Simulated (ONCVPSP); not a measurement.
**Cobalt: generating and testing an ONCV potential**

Aim: build the potential from the settings below, then test how well it stands in for the atom: other configurations, scattering, ghost states and the plane-wave cutoff that it needs.

Method: ONCVPSP 4.0.1.1 (patched build), PBE, scalar-relativistic.

## (1) Starting point

Typed settings, in words:

```json
{
  "element": "cobalt (Co, Z = 27)",
  "type": "optimised norm-conserving Vanderbilt (ONCV)",
  "frozen core": "[Ne]",
  "valence charge": "17",
  "reference configuration": "3s2 3p6 3d7 4s2",
  "partial waves": "3s+4s: rc 1.55 bohr, ncon 4, nbas 9, qcut 9.2 1/bohr, 2 projectors; 3p: rc 1.30 bohr, ncon 4, nbas 8, qcut 12.5 1/bohr, 2 projectors, debl 2.2 Ha; 3d: rc 0.85 bohr, ncon 4, nbas 7, qcut 10.7 1/bohr, 2 projectors, debl 2.9 Ha",
  "local potential": "polynomial inside 0.60 bohr (lpopt 5, dvloc0 2 Ha)",
  "core correction": "Teter function, parameters optimised by the program"
}
```

An earlier all-electron run gives the scale for the radii.

All-electron outer shells of the reference configuration (PBE, scalar-relativistic, ld1.x):

| shell | level (eV) | outermost node (bohr) | outermost maximum (bohr) |
| --- | --- | --- | --- |
| 2p | -769.94 | – | 0.17 |
| 3s | -102.40 | 0.31 | 0.66 |
| 3p | -65.64 | 0.28 | 0.68 |
| 3d | -8.20 | – | 0.66 |
| 4s | -5.47 | 0.96 | 2.32 |
| 4p | -1.28 | 1.05 | 3.25 |

## (2) Generation

File Co.dat:

```
# ATOM AND REFERENCE CONFIGURATION
# atsym  z   nc   nv     iexc    psfile
  Co 27.00    3    4        4      upf
#
#   n    l    f
    1    0    2.00
    2    0    2.00
    2    1    6.00
    3    0    2.00
    3    1    6.00
    3    2    7.00
    4    0    2.00
#
# PSEUDOPOTENTIAL AND OPTIMIZATION
# lmax
    2
#
#   l,   rc,      ep,       ncon, nbas, qcut
    0    1.55    0.00    4    9    9.20
    1    1.30    0.00    4    8   12.50
    2    0.85    0.00    4    7   10.70
#
# LOCAL POTENTIAL
# lloc, lpopt,  rc(5),   dvloc0
    4    5    0.60    2.00
#
# VANDERBILT-KLEINMAN-BYLANDER PROJECTORs
# l, nproj, debl
    0    2    0.70
    1    2    2.20
    2    2    2.90
#
# MODEL CORE CHARGE
# icmod, fcfact, rcfact
    4    0.70    0.00
#
# LOG DERIVATIVE ANALYSIS
# epsh1, epsh2, depsh
   -5.00    5.00    0.04
#
# OUTPUT GRID
# rlmax, drl
    6.00    0.01
#
# TEST CONFIGURATIONS
# ncnf
    4
# nvcnf
#   n    l    f
    4
    3    0    2.00
    3    1    6.00
    3    2    7.00
    4    0    1.00
#
    4
    3    0    2.00
    3    1    6.00
    3    2    7.00
    4    0    0.00
#
    4
    3    0    2.00
    3    1    6.00
    3    2    6.00
    4    0    0.00
#
    4
    3    0    1.00
    3    1    6.00
    3    2    7.00
    4    0    2.00
#
```

Run with:

```sh
oncvpsp.x < Co.dat > Co.out
```

What the program wrote to Co.out (without the consistency checks and plot data):

```text
ONCVPSP  (Optimized Norm-Conservinng Vanderbilt PSeudopotential)
scalar-relativistic version 4.0.1.1, modified

#   n    l    f        energy (Ha)
    1    0    2.00    -2.7904129E+02
    2    0    2.00    -3.3037771E+01
    2    1    6.00    -2.8294827E+01
    3    0    2.00    -3.7633027E+00
    3    1    6.00    -2.4121014E+00
    3    2    7.00    -3.0149814E-01
    4    0    2.00    -2.0102196E-01

Reference configufation results
  iterations    28
  all-electron total energy (Ha)   -1.39314596D+03

Begin loop to  construct optimized pseudo wave functions
and semi-local pseudopoentials for all angular momenta

Calculating optimized projector #   1

 for l=   0

    Fraction of norm inside rc  0.984129
    Optimizing pswf for qcut=   9.21 a_B^-1,  ecut=  42.37 Ha
    Residual kinetic energy error=  2.01D-08 Ha

    Energy error per electron        Cutoff
         Ha          eV             Ha
         0.01000     0.27211       10.40
         0.00100     0.02721       13.91
         0.00010     0.00272       26.01
         0.00001     0.00027       32.21

Calculating optimized projector #   2

 for l=   0

    Fraction of norm inside rc  0.080212
    Optimizing pswf for qcut=   9.21 a_B^-1,  ecut=  42.37 Ha
    Residual kinetic energy error=  9.79D-08 Ha

    Energy error per electron        Cutoff
         Ha          eV             Ha
         0.01000     0.27211        7.59
         0.00100     0.02721       11.61
         0.00010     0.00272       26.54
         0.00001     0.00027       33.19

WARNING wellstate: negative energy specified for n= 4 l=  1
WARNING scattering state with energy  0.25000000
WARNING will be used for the first projector

   Wellstate for l =  1  n =  4
     eigenvalue =   0.2500
     asymptotic potential =   0.7500
     half-point radius =  3.1487

Calculating optimized projector #   1

 for l=   1

    Fraction of norm inside rc  0.915512
    Optimizing pswf for qcut=  12.49 a_B^-1,  ecut=  78.01 Ha
    Residual kinetic energy error=  7.68D-09 Ha

    Energy error per electron        Cutoff
         Ha          eV             Ha
         0.01000     0.27211       30.82
         0.00100     0.02721       40.56
         0.00010     0.00272       49.13
         0.00001     0.00027       57.00

Calculating optimized projector #   2

 for l=   1

    Fraction of norm inside rc  0.055535
    Optimizing pswf for qcut=  12.49 a_B^-1,  ecut=  78.01 Ha
    Residual kinetic energy error=  9.46D-10 Ha

    Energy error per electron        Cutoff
         Ha          eV             Ha
         0.01000     0.27211       22.88
         0.00100     0.02721       32.70
         0.00010     0.00272       41.58
         0.00001     0.00027       49.42

   Wellstate for l =  2  n =  5
     eigenvalue =   2.5985
     asymptotic potential =   3.0985
     half-point radius =  3.0361

Calculating optimized projector #   1

 for l=   2

    Fraction of norm inside rc  0.449804
    Optimizing pswf for qcut=  10.70 a_B^-1,  ecut=  57.29 Ha
    Residual kinetic energy error=  6.54D-02 Ha

    Energy error per electron        Cutoff
         Ha          eV             Ha
         0.01000     0.27211      174.23
         0.00100     0.02721      233.65
         0.00010     0.00272      301.98
         0.00001     0.00027      433.60

Calculating optimized projector #   2

 for l=   2

    Fraction of norm inside rc  0.058875
    Optimizing pswf for qcut=  10.70 a_B^-1,  ecut=  57.29 Ha
    Residual kinetic energy error=  2.32D-02 Ha

    Energy error per electron        Cutoff
         Ha          eV             Ha
         0.01000     0.27211       64.27
         0.00100     0.02721      120.20
         0.00010     0.00272      288.93
         0.00001     0.00027      346.76

Construct Vanderbilt / Kleinmman-Bylander projectors

B matrix Hermiticity error, ll=   0
   1   2    3.5071E-04

  Orthonormal projector coefficients  2.0202E+01  2.1167E+00

B matrix Hermiticity error, ll=   1
   1   2    3.0028E-04

  Orthonormal projector coefficients  1.2446E+01  1.4056E+00

B matrix Hermiticity error, ll=   2
   1   2   -3.1549E-04

  Orthonormal projector coefficients -4.2124E+01 -7.8396E+00

Model core correction analysis
  based on d2Exc/dn_idn_j

d2excae - all-electron derivatives

   -4.339375D-02   -4.017488D-02   -2.886895D-02   -1.929596D-03
   -4.017511D-02   -3.846471D-02   -2.849927D-02   -2.298839D-03
   -2.886939D-02   -2.849953D-02   -2.608453D-02   -6.826850D-03
   -1.929424D-03   -2.298500D-03   -6.825291D-03   -3.164991D-02

d2excps - pseudofunction derivatives with no core correction

   -5.384042D-02   -4.103273D-02   -3.102779D-02   -2.748905D-03
   -4.103436D-02   -3.957650D-02   -3.152470D-02   -2.326616D-03
   -3.102843D-02   -3.152490D-02   -2.821572D-02   -6.882883D-03
   -2.749286D-03   -2.326273D-03   -6.881330D-03   -3.170192D-02

rms 2nd derivative error    3.014207E-03

rmatch, rhocmatch    0.3850   57.6598

Coarse scan for minimum error
  matrix elements: rms 2nd-derivative errors (mHa)
  column index : amplitude prefactor to rhocmatch
  row index : scale prefactor to rmatch

         1.500  2.000  2.500  3.000  3.500  4.000  4.500  5.000  5.500  6.000

  1.0    1.611  1.553  1.519  1.498  1.485  1.478  1.474  1.472  1.473  1.475
  1.1    1.460  1.395  1.365  1.354  1.356  1.364  1.378  1.394  1.412  1.430
  1.2    1.318  1.261  1.253  1.271  1.303  1.340  1.380  1.420  1.459  1.497
  1.3    1.196  1.172  1.210  1.273  1.344  1.414  1.482  1.546  1.606  1.663
  1.4    1.107  1.147  1.249  1.364  1.477  1.584  1.682  1.774  1.859  1.940
  1.5    1.071  1.201  1.377  1.551  1.712  1.860  1.996  2.123  2.241  2.354
  1.6    1.106  1.345  1.601  1.839  2.055  2.252  2.433  2.603  2.762  2.912
  1.7    1.227  1.581  1.921  2.228  2.504  2.756  2.988  3.205  3.408  3.599
  1.8    1.434  1.902  2.328  2.707  3.048  3.358  3.644  3.909  4.157  4.391
  1.9    1.717  2.295  2.808  3.262  3.669  4.039  4.379  4.693  4.986  5.261

Nelder-Mead iteration
 converged in  15 steps
amplitude prefactor, scale prefactor
    0.7070    1.9219

Optimized Teter model core charge

d2excps - pseudofunction derivatives with core correction

   -4.368514D-02   -3.830486D-02   -2.966701D-02   -2.108904D-03
   -3.830489D-02   -3.762213D-02   -3.010584D-02   -2.173616D-03
   -2.966716D-02   -3.010601D-02   -2.701168D-02   -6.814725D-03
   -2.108747D-03   -2.173264D-03   -6.813165D-03   -3.166105D-02

rms 2nd derivative error    9.740506E-04

Pseudoatom total energy -146.336112

Diagnostic tests using Vanderbilt-Kleinman-Bylander pseudopotentials
  1 or more projectors used as specified by nproj input data

   l    rcore       rmatch      e in        delta e   norm test  slope test

   0   1.5515998   1.5987097  -3.7633027   0.0000038   1.0002043   1.0001761
   0   1.5515998   1.5987097  -0.2010220   0.0000020   1.0000233   1.0000175

   1   1.3044825   1.3440894  -2.4121014   0.0000023   1.0001649   1.0001732
   1   1.3044825   1.3440894   0.2500000   0.0000368   1.0003034   1.0003034

   2   0.8530640   0.8789649  -0.3014981   0.0000250   1.0001290   1.0001095
   2   0.8530640   0.8789649   2.5985019  -0.0000209   1.0004436   1.0004436

 Testing for bound ghosts
   n   l    E NL Schr. Eq   E Basis Diag.   E Cutoff

   1   0       -3.763299       -3.763297    146.01
   2   0       -0.201020       -0.142077    146.01

   2   1       -2.412099       -2.412081    178.57

   3   2       -0.301473       -0.244891    353.65

 Testing for highly-localized positive-energy ghosts
       l    <radius>/rc     E Basis Diag.   E Cutoff

Test configuration 0

   n   l     f        eae           eps        diff
   1   0  2.0000 -279.04129361
   2   0  2.0000  -33.03777093
   2   1  6.0000  -28.29482653
   3   0  2.0000   -3.76330270   -3.76329888    3.81D-06
   3   1  6.0000   -2.41210144   -2.41209919    2.25D-06
   3   2  7.0000   -0.30149814   -0.30147315    2.50D-05
   4   0  2.0000   -0.20102196   -0.20101996    2.00D-06

    Total energies and differences
      AE_ref= -1.39314596D+03  AE_tst= -1.39314596D+03  dif=  0.00D+00
      PS_ref= -1.46336112D+02  PS_tst= -1.46336112D+02  dif=  8.53D-14
      PSP excitation error= -8.53D-14

Test configuration 1

   n   l     f        eae           eps        diff
   1   0  2.0000 -279.36759378
   2   0  2.0000  -33.35691557
   2   1  6.0000  -28.61456758
   3   0  2.0000   -4.08745788   -4.08728035    1.78D-04
   3   1  6.0000   -2.73676600   -2.73666123    1.05D-04
   3   2  7.0000   -0.62324404   -0.62329943   -5.54D-05
   4   0  1.0000   -0.46903058   -0.46900258    2.80D-05

    Total energies and differences
      AE_ref= -1.39314596D+03  AE_tst= -1.39281409D+03  dif=  3.32D-01
      PS_ref= -1.46336112D+02  PS_tst= -1.46004223D+02  dif=  3.32D-01
      PSP excitation error= -2.07D-05

Test configuration 2

   n   l     f        eae           eps        diff
   1   0  2.0000 -279.74961545
   2   0  2.0000  -33.72818336
   2   1  6.0000  -28.98672406
   3   0  2.0000   -4.46431717   -4.46410646    2.11D-04
   3   1  6.0000   -3.11384592   -3.11366674    1.79D-04
   3   2  7.0000   -0.99457889   -0.99479441   -2.16D-04

    Total energies and differences
      AE_ref= -1.39314596D+03  AE_tst= -1.39219723D+03  dif=  9.49D-01
      PS_ref= -1.46336112D+02  PS_tst= -1.45387354D+02  dif=  9.49D-01
      PSP excitation error= -3.36D-05

Test configuration 3

   n   l     f        eae           eps        diff
   1   0  2.0000 -280.48161099
   2   0  2.0000  -34.48219464
   2   1  6.0000  -29.73874515
   3   0  2.0000   -5.17238321   -5.17577078   -3.39D-03
   3   1  6.0000   -3.81319088   -3.81384845   -6.58D-04
   3   2  6.0000   -1.65982375   -1.65959607    2.28D-04

    Total energies and differences
      AE_ref= -1.39314596D+03  AE_tst= -1.39087905D+03  dif=  2.27D+00
      PS_ref= -1.46336112D+02  PS_tst= -1.44069026D+02  dif=  2.27D+00
      PSP excitation error= -1.75D-04

Test configuration 4

   n   l     f        eae           eps        diff
   1   0  2.0000 -279.82367258
   2   0  2.0000  -33.72602282
   2   1  6.0000  -28.99104359
   3   0  1.0000   -4.38331476   -4.40034525   -1.70D-02
   3   1  6.0000   -3.02415054   -3.02859257   -4.44D-03
   3   2  7.0000   -0.87496171   -0.87856043   -3.60D-03
   4   0  2.0000   -0.53787769   -0.53804653   -1.69D-04

    Total energies and differences
      AE_ref= -1.39314596D+03  AE_tst= -1.38908507D+03  dif=  4.06D+00
      PS_ref= -1.46336112D+02  PS_tst= -1.42266458D+02  dif=  4.07D+00
      PSP excitation error= -8.77D-03
```

Wall time 6.8 s (1 thread of Neoverse-V1, shared host).

The projector energies used in the p channel were -2.412, 0.250 Ha; the program set a typed value aside.

Partial waves on a coarse radial grid (AE all-electron, PS pseudo):

| r (bohr) | 3p AE | 3p PS |
| --- | --- | --- |
| 0.078 | -0.4696 | 0.0455 |
| 0.155 | -0.6074 | 0.1710 |
| 0.232 | -0.3030 | 0.3550 |
| 0.310 | 0.1560 | 0.5697 |
| 0.388 | 0.5785 | 0.7799 |
| 0.465 | 0.8885 | 0.9555 |
| 0.542 | 1.0821 | 1.0819 |
| 0.620 | 1.1760 | 1.1527 |
| 0.698 | 1.1921 | 1.1685 |
| 0.775 | 1.1562 | 1.1395 |
| 0.852 | 1.0879 | 1.0785 |
| 0.930 | 1.0005 | 0.9960 |
| 1.008 | 0.9052 | 0.9033 |
| 1.085 | 0.8100 | 0.8094 |
| 1.162 | 0.7182 | 0.7180 |
| 1.240 | 0.6311 | 0.6309 |
| 1.318 | 0.5512 | 0.5511 |
| 1.395 | 0.4800 | 0.4799 |
| 1.472 | 0.4164 | 0.4163 |
| 1.550 | 0.3594 | 0.3593 |
| 1.628 | 0.3093 | 0.3093 |
| 1.705 | 0.2662 | 0.2662 |
| 1.782 | 0.2287 | 0.2286 |
| 1.860 | 0.1957 | 0.1957 |
| 1.938 | 0.1673 | 0.1673 |
| 2.015 | 0.1432 | 0.1431 |

Densities times 4π (e/bohr³); a dash where the program caps the true core:

| r (bohr) | pseudo valence | true core | model core |
| --- | --- | --- | --- |
| 0.078 | 19.74 | – | 39.35 |
| 0.232 | 35.99 | – | 29.79 |
| 0.388 | 57.31 | 55.2 | 16.67 |
| 0.542 | 57.2 | 4.491 | 6.74 |
| 0.698 | 35.91 | 0.3325 | 1.777 |
| 0.852 | 20.46 | 0.02499 | 0.2628 |
| 1.008 | 10.98 | 0.001837 | 0.01069 |
| 1.162 | 5.846 | 0.0001423 | 0.000454 |
| 1.318 | 3.178 | 1.083e-05 | 0.0004852 |
| 1.472 | 1.842 | 8.807e-07 | 1.412e-06 |
| 1.628 | 1.137 | 9.826e-08 | 3.876e-05 |
| 1.782 | 0.7565 | 0 | 4.684e-06 |
| 1.938 | 0.5314 | 0 | 2.869e-06 |

## (3) Transferability, from the output's test configurations

The tests as a table, with energies relative to 3s2 3p6 3d7 4s2.

| valence configuration | charge | ΔE all-electron (eV) | error AE − PS (meV) |
| --- | --- | --- | --- |
| 3s2 3p6 3d7 4s1 | +1 | 9.031 | -0.6 |
| 3s2 3p6 3d7 4s0 | +2 | 25.816 | -0.9 |
| 3s2 3p6 3d6 4s0 | +3 | 61.686 | -4.8 |
| 3s1 3p6 3d7 4s2 | +1 | 110.502 | -239 |

## (4) Scattering by logarithmic derivatives

Taken from the files of the generation run. The phase is arctan(r·R′/R) of the radial function R, unwrapped, with energies in Ha. A pole is an energy at which the radial function vanishes at the test radius. The pseudo phase is shifted by a multiple of π to meet the all-electron one at the reference energy. Levels narrower than the energy grid can be missing from the poles. The last column is the largest difference on the grid between −0.5 and +0.5 Ha.

| channel | radius (bohr) | reference (Ha) | poles AE | poles PS | window around the reference with phases within 0.05 rad (Ha) | largest difference near zero (rad) |
| --- | --- | --- | --- | --- | --- | --- |
| s | 1.57 | -0.20 | -3.59 | -3.59 | the whole range | 0.000 |
| p | 1.32 | -2.41 | -1.68 | -1.68 | the whole range | 0.000 |
| d | 0.86 | -0.30 | 4.02 | 4.02 | the whole range | 0.000 |

Phases (rad) along the scan:

| E (Ha) | s AE | s PS | p AE | p PS |
| --- | --- | --- | --- | --- |
| -4.96 | 1.196 | 1.196 | 1.109 | 1.109 |
| -4.48 | 1.056 | 1.056 | 1.017 | 1.017 |
| -4.00 | -0.240 | -0.240 | 0.847 | 0.847 |
| -3.52 | -1.614 | -1.614 | 0.451 | 0.451 |
| -3.04 | -1.772 | -1.772 | -0.459 | -0.459 |
| -2.56 | -1.854 | -1.854 | -1.166 | -1.166 |
| -2.08 | -1.927 | -1.927 | -1.448 | -1.448 |
| -1.60 | -2.013 | -2.013 | -1.590 | -1.590 |
| -1.12 | -2.132 | -2.132 | -1.683 | -1.683 |
| -0.64 | -2.319 | -2.319 | -1.758 | -1.758 |
| -0.16 | -2.644 | -2.644 | -1.829 | -1.829 |
| 0.32 | -3.176 | -3.176 | -1.905 | -1.905 |
| 0.80 | -3.735 | -3.736 | -1.997 | -1.997 |
| 1.28 | -4.094 | -4.096 | -2.120 | -2.120 |
| 1.76 | -4.297 | -4.299 | -2.302 | -2.302 |
| 2.24 | -4.420 | -4.423 | -2.586 | -2.586 |
| 2.72 | -4.502 | -4.505 | -3.014 | -3.015 |
| 3.20 | -4.560 | -4.565 | -3.502 | -3.503 |
| 3.68 | -4.605 | -4.611 | -3.879 | -3.880 |
| 4.16 | -4.641 | -4.649 | -4.117 | -4.118 |
| 4.64 | -4.672 | -4.683 | -4.268 | -4.269 |

## (5) Convergence and ghost test

From the same output: the cutoffs (Ha) at which the residual kinetic energy of the hardest occupied pseudo-wave falls to 1 and 0.1 mHa per electron are 234 Ha and 302 Ha.

The program's own ghost test: no bound ghost flagged; no localised positive-energy state flagged.

Cutoff (Ha) at which the first wave of each channel reaches a given error (Ha per electron):

| error | s | p | d |
| --- | --- | --- | --- |
| 1.0e-02 | 10.4 | 30.8 | 174.2 |
| 3.2e-03 | 12.0 | 35.7 | 213.6 |
| 1.0e-03 | 13.9 | 40.6 | 233.6 |
| 3.2e-04 | 21.2 | 44.9 | 250.4 |
| 1.0e-04 | 26.0 | 49.1 | 302.0 |
| 3.2e-05 | 29.2 | 53.2 | 343.2 |
| 1.0e-05 | 32.2 | 57.0 | 433.6 |

## (6) What came out

| quantity | value |
| --- | --- |
| cutoffs for 1 and 0.1 mHa per electron, occupied waves | 234 Ha and 302 Ha |
| bound ghosts | none found |
| GHOST(+) flags | none at low energy |
| largest test error (AE − PS) | -239 meV, for 3s1 3p6 3d7 4s2 |
| largest phase difference near zero energy, channels read | 0.000 rad |
| rms error of d²Exc/dn², without and with the model core | 3.01 and 0.97 mHa |
| projector energies reset by the program | p: -2.412, 0.250 Ha |

**Reading.** The worst unpolarised test, 3s1 3p6 3d7 4s2, is off by 239 meV on 110.5 eV; by total energies transferability rates as fair for so large an energy. That test lies far up in energy; among those under 40 eV, nearer to bonding, the largest error is 0.9 meV. By its cutoff, 234 Ha for the looser tolerance, it is very hard. At the looser tolerance the 3d wave is the slowest; 3p needs 41 Ha. The program's ghost test flags no bound state. Near zero energy the phases of the channels with partial waves agree within 0.001 rad. All of this concerns the isolated atom, not yet a solid.
